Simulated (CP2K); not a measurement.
# HF/6-31G(d) (spherical functions) run of CH3F3Si (methyltrifluorosilane)

Aim: the vertical ionisation energy of CH3F3Si (methyltrifluorosilane) at HF/6-31G* (spherical functions), from 2 runs. 

The results are computed with CP2K 2026.2.

2 further runs of the same task are left out: 1 that didn't finish, 1 set aside as unsound or not needed.

## Step 1: Starting point

CH3F3Si: 8 atoms, total charge 0, spin state singlet. As SMILES, `C[Si](F)(F)F`. Geometry: relaxed at PBE0-D4/def2-TZVP.

Bond lengths: C1–Si2 1.828 Å, Si2–F3 1.579 Å, Si2–F4 1.579 Å, Si2–F5 1.579 Å, C1–H6 1.092 Å, C1–H7 1.092 Å, C1–H8 1.092 Å. Some angles: C1–Si2–F3 111.8°, C1–Si2–F4 111.8°, C1–Si2–F5 111.8°, F3–Si2–F4 107.1°, F3–Si2–F5 107.1°, F4–Si2–F5 107.1°, Si2–C1–H6 110.5°, Si2–C1–H7 110.5°, Si2–C1–H8 110.5°, H6–C1–H7 108.4°.

## Step 2: The energy at HF/6-31G(d) (spherical functions)

File calc.inp:

```
&GLOBAL
 PROJECT calc
 RUN_TYPE ENERGY
 PRINT_LEVEL MEDIUM
&END GLOBAL
&FORCE_EVAL
 METHOD Quickstep
 &DFT
  BASIS_SET_FILE_NAME ./6_31gs.basis
  POTENTIAL_FILE_NAME POTENTIAL
  CHARGE 0
  MULTIPLICITY 1
  ! Quickstep
  &QS
   METHOD GAPW
   EPS_DEFAULT 1.0E-10
  &END QS
  &MGRID
   CUTOFF 280
   REL_CUTOFF 50
   NGRIDS 4
  &END MGRID
  &POISSON
   PERIODIC NONE
   POISSON_SOLVER MULTIPOLE
  &END POISSON
  ! SCF settings
  &SCF
   SCF_GUESS ATOMIC
   EPS_SCF 1.0E-06
   MAX_SCF 40
   &OT ON
    MINIMIZER CG
    PRECONDITIONER FULL_SINGLE_INVERSE
    LINESEARCH 3PNT
   &END OT
   &OUTER_SCF
    EPS_SCF 1.0E-06
    MAX_SCF 10
   &END OUTER_SCF
  &END SCF
  ! exchange and correlation
  &XC
   &XC_FUNCTIONAL NONE
   &END XC_FUNCTIONAL
   &HF
    FRACTION 1
    &SCREENING
     EPS_SCHWARZ 1.0E-10
     SCREEN_ON_INITIAL_P F
    &END SCREENING
    &INTERACTION_POTENTIAL
     POTENTIAL_TYPE COULOMB
    &END INTERACTION_POTENTIAL
    &MEMORY
     MAX_MEMORY 1050
    &END MEMORY
   &END HF
  &END XC
  ! extra output
  &PRINT
   &MOMENTS
    PERIODIC F
    REFERENCE COM
    MAX_MOMENT 1
   &END MOMENTS
   &MO_CUBES
    NLUMO 3
    NHOMO -1
    WRITE_CUBE F
   &END MO_CUBES
   &LOWDIN ON
   &END LOWDIN
   &HIRSHFELD OFF
   &END HIRSHFELD
  &END PRINT
 &END DFT
 ! structure
 &SUBSYS
  &CELL
   ABC [angstrom] 10.6 9.9 10.5
   PERIODIC NONE
  &END CELL
  &COORD
   C      4.342900     4.551900     5.970150
   Si     5.851000     4.876100     4.989750
   F      7.121600     4.187400     5.625350
   F      5.717600     4.331600     3.513750
   F      6.162200     6.420600     4.888350
   H      4.146000     3.479400     6.025650
   H      4.457900     4.934500     6.986250
   H      3.478400     5.038300     5.514050
  &END COORD
  &KIND C
   BASIS_SET 6-31Gs
   POTENTIAL ALL
   LEBEDEV_GRID 194
   RADIAL_GRID 100
  &END KIND
  &KIND Si
   BASIS_SET 6-31Gs
   POTENTIAL ALL
   LEBEDEV_GRID 194
   RADIAL_GRID 100
  &END KIND
  &KIND F
   BASIS_SET 6-31Gs
   POTENTIAL ALL
   LEBEDEV_GRID 194
   RADIAL_GRID 100
  &END KIND
  &KIND H
   BASIS_SET 6-31Gs
   POTENTIAL ALL
   LEBEDEV_GRID 194
   RADIAL_GRID 100
  &END KIND
 &END SUBSYS
&END FORCE_EVAL
```

The run is started by

```sh
$ OMP_NUM_THREADS=1 cp2k.psmp -i calc.inp > calc.out 2>&1
```

Log:

```text
CP2K| version string:                                       CP2K version 2026.2
 CP2K| Input file name                                                  calc.inp

 GLOBAL| Basis set file name                                      ./6_31gs.basis
 GLOBAL| Potential file name                                           POTENTIAL
 GLOBAL| Coordinate file name                                      __STD_INPUT__
 GLOBAL| Method name                                                        CP2K
 GLOBAL| Project name                                                       calc
 GLOBAL| Run type                                                         ENERGY
 GLOBAL| FFT library                                                       FFTW3
 GLOBAL| Diagonalization library                                       ScaLAPACK
 GLOBAL| Global print level                                               MEDIUM
 GLOBAL| Total number of message passing processes                             1
 GLOBAL| Number of threads for this process                                    1
 GLOBAL| CPU model name                                                  UNKNOWN

 CELL| Volume [angstrom^3]:                                          1101.870000
 CELL| Vector a [angstrom]:      10.600     0.000     0.000   |a| =    10.600000
 CELL| Vector b [angstrom]:       0.000     9.900     0.000   |b| =     9.900000
 CELL| Vector c [angstrom]:       0.000     0.000    10.500   |c| =    10.500000
 CELL| Angle (b,c), alpha [degree]:                                    90.000000
 CELL| Angle (a,c), beta  [degree]:                                    90.000000
 CELL| Angle (a,b), gamma [degree]:                                    90.000000
 CELL| Numerically orthorhombic:                                             YES
 CELL| Periodicity                                                          NONE

 GENERATE|  Preliminary Number of Bonds generated:                             0
 GENERATE|  Achieved consistency in connectivity generation.

 PW_GRID| Information for grid number                                          1
 PW_GRID| Cutoff [a.u.]                                                     28.3
 PW_GRID| spherical cutoff:                                                   NO
 PW_GRID|   Bounds   1              0      49                Points:          50
 PW_GRID|   Bounds   2              0      49                Points:          50
 PW_GRID|   Bounds   3              0      49                Points:          50
 PW_GRID| Volume element (a.u.^3)  0.5949E-01     Volume (a.u.^3)      7435.7874
 PW_GRID| Grid span                                                    HALFSPACE

 DFT| Spin restricted Kohn-Sham (RKS) calculation                            RKS
 DFT| Multiplicity                                                             1
 DFT| Number of spin states                                                    1
 DFT| Charge                                                                   0
 DFT| Self-interaction correction (SIC)                                       NO
 DFT| Cutoffs: density                                              1.000000E-10
 DFT|          gradient                                             1.000000E-10
 DFT|          tau                                                  1.000000E-10
 DFT|          cutoff_smoothing_range                               0.000000E+00
 DFT| XC density smoothing                                                  NONE
 DFT| XC derivatives                                                          PW

 FUNCTIONAL| NO EXCHANGE-CORRELATION FUNCTIONAL USED.

 QS| Method:                                                                GAPW
 QS| Density plane wave grid type                        NON-SPHERICAL FULLSPACE
 QS| Number of grid levels:                                                    4
 QS| Density cutoff [a.u.]:                                                140.0
 QS| Multi grid cutoff [a.u.]: 1) grid level                               140.0
 QS|                           2) grid level                                46.7
 QS|                           3) grid level                                15.6
 QS|                           4) grid level                                 5.2
 QS| Grid level progression factor:                                          3.0
 QS| Relative density cutoff [a.u.]:                                        25.0
 QS| Interaction thresholds: eps_pgf_orb:                                1.0E-05
 QS|                         eps_filter_matrix:                          0.0E+00
 QS|                         eps_core_charge:                            1.0E-12
 QS|                         eps_rho_gspace:                             1.0E-10
 QS|                         eps_rho_rspace:                             1.0E-10
 QS|                         eps_gvg_rspace:                             1.0E-05
 QS|                         eps_ppl:                                    1.0E-02
 QS|                         eps_ppnl:                                   1.0E-07
 QS| GAPW|      One center basis from orbital basis primitives
 QS| GAPW|                   eps_fit:                                    1.0E-04
 QS| GAPW|                   eps_iso:                                    1.0E-12
 QS| GAPW|                   eps_svd:                                    1.0E-08
 QS| GAPW|                   eps_cpc:                                    1.0E-10
 QS| GAPW|   atom-r-grid: quadrature:                                     GC_LOG
 QS| GAPW|      atom-s-grid:  max l :                                          4
 QS| GAPW|      max_l_rho0 :                                                   2

 ATOMIC KIND INFORMATION
[... 232 lines left out ...]
  Step     Update method      Time    Convergence         Total energy    Change
[... 16 lines left out ...]
  Decoupling Energy:                                               0.0005335872
[... 15 lines left out ...]
  Decoupling Energy:                                               0.0001854848
[... 15 lines left out ...]
  Decoupling Energy:                                              -0.0000003060
[... 15 lines left out ...]
  Decoupling Energy:                                               0.0000301815
[... 15 lines left out ...]
  Decoupling Energy:                                               0.0002619367
[... 15 lines left out ...]
  Decoupling Energy:                                               0.0005397902
[... 15 lines left out ...]
  Decoupling Energy:                                               0.0009539725
[... 15 lines left out ...]
  Decoupling Energy:                                               0.0011160718
[... 15 lines left out ...]
  Decoupling Energy:                                               0.0010538937
[... 15 lines left out ...]
  Decoupling Energy:                                               0.0008175514
[... 15 lines left out ...]
  Decoupling Energy:                                               0.0004766890
[... 15 lines left out ...]
  Decoupling Energy:                                               0.0003914924
[... 15 lines left out ...]
  Decoupling Energy:                                               0.0003499043
[... 15 lines left out ...]
  Decoupling Energy:                                               0.0003363438
[... 26 lines left out ...]
  Hartree energy:                                             106.70299670957984
[... 26 lines left out ...]
  Decoupling Energy:                                               0.0003103868
[... 15 lines left out ...]
  Decoupling Energy:                                               0.0003041560
[... 15 lines left out ...]
  Decoupling Energy:                                               0.0002923406
[... 15 lines left out ...]
  Decoupling Energy:                                               0.0002778847
[... 15 lines left out ...]
  Decoupling Energy:                                               0.0002771311
[... 15 lines left out ...]
  Decoupling Energy:                                               0.0002751471
[... 15 lines left out ...]
  Decoupling Energy:                                               0.0002732356
[... 15 lines left out ...]
  Decoupling Energy:                                               0.0002720352
[... 15 lines left out ...]
  Decoupling Energy:                                               0.0002711394
[... 15 lines left out ...]
  Decoupling Energy:                                               0.0002703983
[... 15 lines left out ...]
  Decoupling Energy:                                               0.0002698677
[... 15 lines left out ...]
  Decoupling Energy:                                               0.0002695981
[... 15 lines left out ...]
  Decoupling Energy:                                               0.0002693953
[... 15 lines left out ...]
  Decoupling Energy:                                               0.0002692298
[... 15 lines left out ...]
  Decoupling Energy:                                               0.0002691716
[... 27 lines left out ...]
  Total energy:                                              -627.06875107908377
[... 25 lines left out ...]
  Decoupling Energy:                                               0.0002691367
[... 15 lines left out ...]
  Decoupling Energy:                                               0.0002691116
[... 15 lines left out ...]
  Decoupling Energy:                                               0.0002690899
[... 15 lines left out ...]
  Decoupling Energy:                                               0.0002690663
[... 15 lines left out ...]
  Decoupling Energy:                                               0.0002690646
[... 15 lines left out ...]
  Decoupling Energy:                                               0.0002690607
[... 15 lines left out ...]
  Decoupling Energy:                                               0.0002690542
[... 15 lines left out ...]
  Decoupling Energy:                                               0.0002690499
[... 15 lines left out ...]
  Decoupling Energy:                                               0.0002690451
    24 OT CG       0.11E-01    0.3     0.00000131      -627.0687511076 -3.08E-11
  Decoupling Energy:                                               0.0002690440
     - OT LS       0.15E-01    0.2                     -627.0687511076
  Decoupling Energy:                                               0.0002690435
     - OT LS       0.12E-01    0.2                     -627.0687511076
  Decoupling Energy:                                               0.0002690438
    25 OT CG       0.94E-02    0.3     0.00000097      -627.0687511076 -2.07E-11

  *** SCF run converged in    25 steps ***

  Electronic density on regular grids:        -33.7970802447       16.2029197553
  Core density on regular grids:               50.0000000000        0.0000000000
  Hard and soft densities (Lebedev):          -64.9341814064      -48.7312055852
  Total Rho_soft + Rho1_hard - Rho1_soft      -50.0000560659
  Total charge density (r-space):              -0.0000560659
  Total Rho_soft + Rho0_soft (g-space):        -0.0000585737

  Overlap energy of the core charge distribution:               0.00000269013624
  Self energy of the core charge distribution:               -472.69474479478146
  Core Hamiltonian energy:                                   -181.42053846080287
  Hartree energy:                                             106.68598776323977
  Exchange-correlation energy:                                  0.00000000000000
  Hartree-Fock Exchange energy:                               -57.15450351099470

  GAPW| Exc from hard and soft atomic rho1:                     0.00000000000000
  GAPW| local Eh = 1 center integrals:                        -22.48495479441812

  Total energy:                                              -627.06875110762121

  outer SCF iter =    3 RMS gradient =   0.97E-06 energy =       -627.0687511076
  outer SCF loop converged in   3 iterations or  309 steps

 !-----------------------------------------------------------------------------!
                     Mulliken Population Analysis

 #  Atom  Element  Kind  Atomic population                           Net charge
       1     C        1          6.840621                             -0.840621
       2     Si       2         12.241408                              1.758592
       3     F        3          9.519650                             -0.519650
[... 4 lines of this table left out ...]
       8     H        4          0.786297                              0.213703
 # Total charge                             50.000000                  0.000000

 !-----------------------------------------------------------------------------!

 LOWDIN POPULATION ANALYSIS

 #  Atom  Element  Kind  Atomic population                           Net charge
       1     C        1          6.611067                             -0.611067
       2     Si       2         12.967741                              1.032259
       3     F        3          9.307651                             -0.307651
[... 4 lines of this table left out ...]
       8     H        4          0.832749                              0.167251
 # Total charge                             50.000000                  0.000000

 ELECTRIC/MAGNETIC MOMENTS
  Reference Point [Bohr]             11.13020982      9.23025268      9.38145939
  Charges
    Electronic=    -50.00000000    Core=    50.00000000    Total=     0.00000000
  Dipoles are based on the traditional operator.
  Dipole moment [Debye]
    X= -0.2038010E+01 Y= -0.4376827E+00 Z=  0.1324953E+01  Total=      2.4699295

  Eigenvalues of the occupied subspace spin            1
 ---------------------------------------------
     -68.88809947    -26.30660456    -26.30651925    -26.30651370
     -11.23462293     -6.23235493     -4.34099486     -4.34099389
      -4.33840009     -1.62673451     -1.59753957     -1.59747745
      -0.98564507     -0.80815345     -0.73646241     -0.73643240
      -0.70887922     -0.68406916     -0.68404389     -0.65823042
      -0.65819181     -0.64046762     -0.58413482     -0.58410298
      -0.51901845
 Fermi Energy [eV] :  -14.123210

  Using OT eigensolver for additional unoccupied orbitals spin            1
  Lowest Eigenvalues of the unoccupied subspace spin            1
 -----------------------------------------------------
 OT| Eigensolver reached convergence in 101 iterations
       0.18625099      0.22115257      0.22126297

 HOMO - LUMO gap [eV] :   19.191357

 ENERGY| Total FORCE_EVAL ( QS ) energy [hartree]           -627.068751107621210

 MEMORY| Estimated peak process memory [MiB]                                 553

 -------------------------------------------------------------------------------
 ----                             MULTIGRID INFO                            ----
 -------------------------------------------------------------------------------
 count for grid        1:          13685          cutoff [a.u.]          140.00
 count for grid        2:           1456          cutoff [a.u.]           46.67
 count for grid        3:            446          cutoff [a.u.]           15.56
 count for grid        4:             37          cutoff [a.u.]            5.19
 total gridlevel count  :          15624

 -------------------------------------------------------------------------------
 -                                                                             -
 -                                T I M I N G                                  -
 -                                                                             -
 -------------------------------------------------------------------------------
 SUBROUTINE                       CALLS  ASD         SELF TIME        TOTAL TIME
                                MAXIMUM       AVERAGE  MAXIMUM  AVERAGE  MAXIMUM
 CP2K                                 1  1.0    0.013    0.013   72.953   72.953
 qs_energies                          1  2.0    0.000    0.000   72.683   72.683
 scf_env_do_scf                       1  3.0    0.001    0.001   72.227   72.227
 scf_env_do_scf_inner_loop          309  4.0    0.022    0.022   68.608   68.608
 qs_ks_update_qs_env                312  5.0    0.002    0.002   48.839   48.839
 rebuild_ks_matrix                  309  6.0    0.001    0.001   48.823   48.823
 qs_ks_build_kohn_sham_matrix       309  7.0    0.039    0.039   48.822   48.822
 fft_wrap_pw1pw2                   2384  8.8    0.026    0.026   33.154   33.154
 fft_wrap_pw1pw2_140               1139  9.9    0.274    0.274   31.137   31.137
 qs_rho_update_rho_low              310  5.0    0.003    0.003   22.390   22.390
 calculate_rho_elec                 310  6.0    1.054    1.054   22.165   22.165
 fft3d_s                           2385 10.8   18.708   18.708   18.721   18.721
 density_rs2pw                      310  7.0    0.013    0.013   18.354   18.354
 hfx_ks_matrix                      309  8.0    0.004    0.004   17.725   17.725
 integrate_four_center              309  9.0    0.041    0.041   17.704   17.704
 -------------------------------------------------------------------------------

 -------------------------------------------------------------------------------
```

Wall time 73 s (1 thread of Arm Neoverse V2, shared host); peak memory 0.54 GiB.

(Part 1 of 2 ends here.)
